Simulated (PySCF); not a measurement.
# TlH: forces at shaken geometries

How stiff is TlH? Its atoms are displaced at random by several amounts. It is a constructed species; whether it can be made isn't addressed.

Program: PySCF 2.14.0. Level of theory: r2SCAN, Tl def2-SVP with ECP60, H def2-SVP; scalar-relativistic core potentials, no spin–orbit coupling. These are calculated values, not measurements.

4 further runs of the same task are left out: 2 for a known fault of the program, 1 that didn't finish, 1 set aside as unsound or not needed. Runs told in other sessions of the task aren't counted.

## (1) Starting geometry

2 atoms, charge 0, spin multiplicity 1.

Bond lengths: Tl1–H2 1.921 Å.

Coordinates:

```xyz
2
charge 0, multiplicity 1
Tl    0.0000    0.0000    0.1882
H     0.0000    0.0000    2.1091
```

Formal oxidation states: Tl +1. An earlier session relaxed this geometry at r2SCAN, Tl def2-SVP with ECP60, H def2-SVP (singlet, point group C∞v).

Its energy there is -173.165559 Eh.

## (2) Atoms moved at random, σ = 0.03 Å

File run.py (the lines that set the calculation):

```python
mol = gto.M(atom='''
Tl    -0.04470     0.04460     0.21427
H      0.04470    -0.04460     2.08303''',
    basis={'Tl': 'def2-SVP', 'H': 'def2-SVP'},
    ecp={'Tl': 'def2-SVP'},
    charge=0, spin=0)
mf = dft.RKS(mol, xc='R2SCAN')
mf.grids.atom_grid = (50, 194)
mf = mf.density_fit()  # fitting sets: Tl def2-universal-JKFIT, H def2-universal-JKFIT
mf.conv_tol = 1e-08; mf.max_cycle = 55
mf.kernel(dm0)  # dm0: the density of the relaxed state
```

Command:

```
OMP_NUM_THREADS=2 python run.py
```

What it wrote:

```text
init E= -173.170601076456
  HOMO = -0.178866077273653  LUMO = -0.0718259685704772  gap/eV = 2.91271
cycle= 1 E= -173.165149532028  delta_E= 0.00545  |g|= 0.0145  |ddm|= 0.0977
  HOMO = -0.182971316429867  LUMO = -0.0730818299220321  gap/eV = 2.99025
cycle= 2 E= -173.165153311221  delta_E= -3.78e-06  |g|= 0.0141  |ddm|= 0.0683
  HOMO = -0.181191961018877  LUMO = -0.0731382827394017  gap/eV = 2.94029
cycle= 3 E= -173.165268753804  delta_E= -0.000115  |g|= 0.000883  |ddm|= 0.034
  HOMO = -0.181249930818042  LUMO = -0.0730373538723112  gap/eV = 2.94461
cycle= 4 E= -173.16526908806  delta_E= -3.34e-07  |g|= 0.000338  |ddm|= 0.00266
  HOMO = -0.181251263128343  LUMO = -0.0730589167997045  gap/eV = 2.94406
cycle= 5 E= -173.165269133022  delta_E= -4.5e-08  |g|= 2.93e-05  |ddm|= 0.000664
  HOMO = -0.181248442547671  LUMO = -0.0730603716962963  gap/eV = 2.94395
cycle= 6 E= -173.165269133371  delta_E= -3.5e-10  |g|= 1.03e-05  |ddm|= 7.33e-05
  HOMO = -0.181246415942821  LUMO = -0.0730596710637548  gap/eV = 2.94391
Extra cycle  E= -173.165269133383  delta_E= -1.21e-11  |g|= 8.69e-06  |ddm|= 4.34e-05
converged SCF energy = -173.165269133383
```

It took 0.6 s on 2 threads of Intel Xeon Platinum 8488C (Sapphire Rapids), shared host.

Read off: E = -173.165269 Eh (+0.008 eV from the relaxed state), HOMO -4.93 eV, LUMO -1.99 eV, Mulliken charge on Tl1 +0.22 e, largest force component 0.361 eV/Å. 

```
atom      Fx      Fy  Fz (eV/Å)
 Tl1  -0.023   0.023     -0.361
  H2   0.023  -0.023      0.361
```

## (3) Atoms moved at random, σ = 0.15 Å

Edit run.py (the lines that set the calculation) of step 2 so:

```diff
@@ -1,4 +1,4 @@
 mol = gto.M(atom='''
-Tl    -0.04470     0.04460     0.21427
-H      0.04470    -0.04460     2.08303''',
+Tl    -0.00744     0.07307     0.12651
+H      0.00744    -0.07307     2.17079''',
     basis={'Tl': 'def2-SVP', 'H': 'def2-SVP'},
```

Command:

```
OMP_NUM_THREADS=2 python run.py
```

What it wrote:

```text
init E= -173.150660658433
  HOMO = -0.191121111206609  LUMO = -0.0804062260226895  gap/eV = 3.01271
cycle= 1 E= -173.162859212655  delta_E= -0.0122  |g|= 0.038  |ddm|= 0.165
  HOMO = -0.172513026067524  LUMO = -0.0753990110786712  gap/eV = 2.64261
cycle= 2 E= -173.162498444972  delta_E= 0.000361  |g|= 0.0441  |ddm|= 0.189
  HOMO = -0.180177852493959  LUMO = -0.0745948583678384  gap/eV = 2.87306
cycle= 3 E= -173.163776825052  delta_E= -0.00128  |g|= 0.00357  |ddm|= 0.102
  HOMO = -0.180251796878527  LUMO = -0.0750621193385822  gap/eV = 2.86236
cycle= 4 E= -173.16378192223  delta_E= -5.1e-06  |g|= 0.000391  |ddm|= 0.00796
  HOMO = -0.180274784446206  LUMO = -0.0750908617813843  gap/eV = 2.86220
cycle= 5 E= -173.163781959839  delta_E= -3.76e-08  |g|= 9.46e-05  |ddm|= 0.000836
  HOMO = -0.180300709332495  LUMO = -0.0750942256455848  gap/eV = 2.86281
cycle= 6 E= -173.163781964989  delta_E= -5.15e-09  |g|= 2.43e-05  |ddm|= 0.000193
  HOMO = -0.180306287712608  LUMO = -0.0750944055962312  gap/eV = 2.86296
Extra cycle  E= -173.163781964996  delta_E= -7.11e-12  |g|= 2.3e-05  |ddm|= 0.000105
converged SCF energy = -173.163781964996
```

It took 0.6 s on 2 threads of Intel Xeon Platinum 8488C (Sapphire Rapids), shared host.

It gives: E = -173.163782 Eh (+0.048 eV from the relaxed state), HOMO -4.91 eV, LUMO -2.04 eV, Mulliken charge on Tl1 +0.24 e, largest force component 0.707 eV/Å. 

```
atom      Fx      Fy  Fz (eV/Å)
 Tl1   0.005  -0.050      0.707
  H2  -0.005   0.050     -0.707
```

## (4) Atoms moved at random, σ = 0.06 Å

Edit run.py (the lines that set the calculation) of step 3 so:

```diff
@@ -1,4 +1,4 @@
 mol = gto.M(atom='''
-Tl    -0.00744     0.07307     0.12651
-H      0.00744    -0.07307     2.17079''',
+Tl     0.00004     0.02037     0.22022
+H     -0.00004    -0.02037     2.07708''',
     basis={'Tl': 'def2-SVP', 'H': 'def2-SVP'},
```

Command:

```
OMP_NUM_THREADS=2 python run.py
```

What it wrote:

```text
init E= -173.172867715047
  HOMO = -0.177329606851155  LUMO = -0.0708144476300296  gap/eV = 2.89843
cycle= 1 E= -173.164831573396  delta_E= 0.00804  |g|= 0.0167  |ddm|= 0.0739
  HOMO = -0.183595667637237  LUMO = -0.0730399828862736  gap/eV = 3.00837
cycle= 2 E= -173.164824263692  delta_E= 7.31e-06  |g|= 0.0171  |ddm|= 0.0821
  HOMO = -0.181183725494742  LUMO = -0.0730557872340889  gap/eV = 2.94231
cycle= 3 E= -173.16499847204  delta_E= -0.000174  |g|= 0.000904  |ddm|= 0.0413
  HOMO = -0.181143929008337  LUMO = -0.0729239457622448  gap/eV = 2.94482
cycle= 4 E= -173.164998742064  delta_E= -2.7e-07  |g|= 0.000204  |ddm|= 0.0023
  HOMO = -0.181150671443212  LUMO = -0.0729317840360051  gap/eV = 2.94479
cycle= 5 E= -173.164998753429  delta_E= -1.14e-08  |g|= 2.59e-05  |ddm|= 0.000328
  HOMO = -0.181143015809186  LUMO = -0.072930359526853  gap/eV = 2.94462
cycle= 6 E= -173.164998753793  delta_E= -3.64e-10  |g|= 5.69e-06  |ddm|= 6.37e-05
  HOMO = -0.181143027061287  LUMO = -0.0729307272414926  gap/eV = 2.94461
Extra cycle  E= -173.164998753798  delta_E= -4.21e-12  |g|= 4.97e-06  |ddm|= 2.42e-05
converged SCF energy = -173.164998753798
```

It took 0.6 s on 2 threads of Intel Xeon Platinum 8488C (Sapphire Rapids), shared host.

It gives: E = -173.164999 Eh (+0.015 eV from the relaxed state), HOMO -4.93 eV, LUMO -1.98 eV, Mulliken charge on Tl1 +0.22 e, largest force component 0.494 eV/Å. 

```
atom     Fx      Fy  Fz (eV/Å)
 Tl1  0.000   0.014     -0.494
  H2  0.000  -0.014      0.494
```

## (5) Results

| σ (Å) | energy rise (eV) | harmonic estimate −½ F·u (eV) | largest force component (eV/Å) |
| --- | --- | --- | --- |
| 0.03 | 0.008 | 0.007 | 0.36 |
| 0.15 | 0.048 | 0.047 | 0.71 |
| 0.06 | 0.015 | 0.016 | 0.49 |

Every displacement raises the energy. The bases are small and lack diffuse functions. Spin–orbit coupling is left out.
